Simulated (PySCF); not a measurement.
# singlet GaCl2O+ at 6 levels

Aim: a comparison of 6 runs (HF/STO-3G, HF/3-21G, B3LYP/6-31G*, B2PLYP/aug-cc-pVDZ, wB97M-V/aug-cc-pVDZ, SCS-MP2/aug-cc-pVDZ) of singlet GaCl2O+. The job is set up through a Python script.

The results are computed with PySCF 2.14.0.

## Step 1: The structure to begin with

The species is GaCl2O+ (4 atoms), meant as a singlet with charge +1. SMILES of the parent species: `[O][Ga]([Cl])[Cl]`. The shape is that of a PBE0-D4/def2-TZVP optimisation. That shape belongs to the parent species and isn't relaxed for this state.

Bond lengths: O1–Ga2 1.794 Å, Ga2–Cl3 2.110 Å, Ga2–Cl4 2.110 Å. Angles: O1–Ga2–Cl3 118.5°, O1–Ga2–Cl4 118.5°, Cl3–Ga2–Cl4 123.0°.

## Step 2: A single-point energy at HF/STO-3G (run 1)

Contents of job.py:

```python
from pyscf import gto, scf

mol = gto.M(
    atom=[
    ('O', (0.746300, 1.055700, 1.312100)),
    ('Ga', (0.035800, 0.016900, 0.034200)),
    ('Cl', (0.760400, -1.952900, -0.180900)),
    ('Cl', (-1.486800, 0.819800, -1.185700)),
],
    basis='sto-3g',
    max_memory=1860,
    spin=0,
    verbose=3,
    charge=1,
)

calc0 = scf.RHF(mol)
calc0.conv_tol = 1e-10
calc0.kernel()
if not calc0.converged:
    calc0 = calc0.newton().run(calc0.mo_coeff, calc0.mo_occ)

energy = calc0.e_tot
print('E = %.10f Eh' % energy)
```

Command:

```sh
$ OMP_NUM_THREADS=1 python job.py
```

The log of the run:

```text
converged SCF energy = -2883.6204592475
E = -2883.6204592475 Eh
```

Run time: 0.91 s. Hardware: 1 thread of Intel Xeon at 2.70GHz, shared host; peak memory 0.1 GiB.

## Step 3: A single-point energy at HF/3-21G (run 2)

Contents of run.py:

```python
from pyscf import gto, scf

system = gto.M(
    atom='''
O      1.410303     1.994984     2.479510
Ga     0.067652     0.031936     0.064629
Cl     1.436948    -3.690446    -0.341851
Cl    -2.809645     1.549197    -2.240648
''',
    max_memory=1860,
    basis='3-21g',
    unit='bohr',
    spin=0,
    verbose=3,
    charge=1,
)

hf = scf.RHF(system)
hf.conv_tol = 1e-10
hf.kernel()
if not hf.converged:
    hf = hf.newton().run(hf.mo_coeff, hf.mo_occ)

e_final = hf.e_tot
print('Final energy', e_final)
```

Command:

```sh
$ OMP_NUM_THREADS=1 python run.py
```

The log of the run:

```text
converged SCF energy = -2902.50024204431
Final energy -2902.500242044306
```

Wall time 0.97 s (1 thread of Intel Xeon at 2.70GHz, shared host); peak memory 0.11 GiB.

## Step 4: The energy at B3LYP/6-31G(d) (spherical functions) (run 3)

Contents of calc.py:

```python
from pyscf import gto, dft

molecule = gto.Mole()
molecule.atom = '''
O      1.410303     1.994984     2.479510
Ga     0.067652     0.031936     0.064629
Cl     1.436948    -3.690446    -0.341851
Cl    -2.809645     1.549197    -2.240648
'''
molecule.unit = 'bohr'
molecule.spin = 0
molecule.charge = 1
molecule.max_memory = 1860
molecule.verbose = 3
molecule.basis = '6-31g*'
molecule.build()

mf = dft.RKS(molecule, xc='b3lyp')
mf.conv_tol = 1e-10
mf.grids.level = 5
mf.kernel()
if not mf.converged:
    mf = mf.newton().run(mf.mo_coeff, mf.mo_occ)

etot = mf.e_tot
print('E(%s) = %.9f' % ('B3LYP', etot))
```

Command:

```sh
$ OMP_NUM_THREADS=1 python calc.py
```

The log of the run:

```text
converged SCF energy = -2919.80108447959
E(B3LYP) = -2919.801084480
```

Run time: 21 s. Hardware: 1 thread of Intel Xeon at 2.70GHz, shared host; peak memory 0.43 GiB.

Runs 4 to 5 aren't shown in full; the table further down has their settings and results.

## Step 5: A single-point energy at SCS-MP2/aug-cc-pVDZ (run 6)

Contents of input.py:

```python
from pyscf import gto, scf, mp

system = gto.M(
    atom=[
    ('O', (0.746300, 1.055700, 1.312100)),
    ('Ga', (0.035800, 0.016900, 0.034200)),
    ('Cl', (0.760400, -1.952900, -0.180900)),
    ('Cl', (-1.486800, 0.819800, -1.185700)),
],
    charge=1,
    max_memory=1860,
    verbose=3,
    basis='aug-cc-pvdz',
    spin=0,
)

hf = scf.RHF(system)
hf.conv_tol = 1e-10
hf.kernel()
if not hf.converged:
    hf = hf.newton().run(hf.mo_coeff, hf.mo_occ)

pt = mp.MP2(hf, frozen=20).run()
e_tot = hf.e_tot + 1.2 * pt.e_corr_os + pt.e_corr_ss / 3
print('E = %.10f Eh' % e_tot)
```

Command:

```sh
$ OMP_NUM_THREADS=1 python input.py
```

The log of the run:

```text
converged SCF energy = -2916.69154841047
E(RMP2) = -2917.18572044117  E_corr = -0.494172030696876
E(SCS-RMP2) = -2917.1730074307  E_corr = -0.481459020234174
E = -2917.1730074307 Eh
```

Run time: 5.1 s. Hardware: 1 thread of Intel Xeon at 2.70GHz, shared host; peak memory 0.34 GiB.

## Step 6: The series

```csv
run,level,integration grid,frozen core orbitals,nlc grid,energy (Eh),HOMO energy (eV),LUMO energy (eV),HOMO–LUMO gap (eV),wall time
1,HF/STO-3G,–,–,–,-2883.620459,-16.97,-7.67,9.30,0.91 s
2,HF/3-21G,–,–,–,-2902.500242,-18.42,-11.00,7.42,0.97 s
3,B3LYP/6-31G* (spherical functions),5,–,–,-2919.801084,-15.75,-14.54,1.22,21 s
4,B2PLYP/aug-cc-pVDZ,5,20,–,-2919.294896,-16.60,-13.61,2.99,32 s
5,wB97M-V/aug-cc-pVDZ,5,–,1,-2919.857978,-17.82,-13.00,4.82,2.3 min
6,SCS-MP2/aug-cc-pVDZ,–,20,–,-2917.173007,-18.11,-10.83,7.28,5.1 s
```

## Step 7: Summary of results

```
                                           quantity           value
                                run 6: total energy  -2917.17301 Eh
         run 6: HOMO energy (Hartree–Fock orbitals)       -18.11 eV
         run 6: LUMO energy (Hartree–Fock orbitals)       -10.83 eV
       run 6: HOMO–LUMO gap (Hartree–Fock orbitals)         7.28 eV
run 6: correlation energy (20 core orbitals frozen)      -481.5 mEh
```

Among the like runs compared (one geometry, species and surroundings), the HOMO–LUMO gap runs from 1.22 eV (B3LYP/6-31G*) to 9.30 eV (HF/STO-3G). The two ends differ in method and basis. Totals of different functionals can't be ranked against each other. In run 1 the basis is minimal, so dipoles, gaps and forces are rough. All runs together took 3.3 min, the longest 2.3 min.
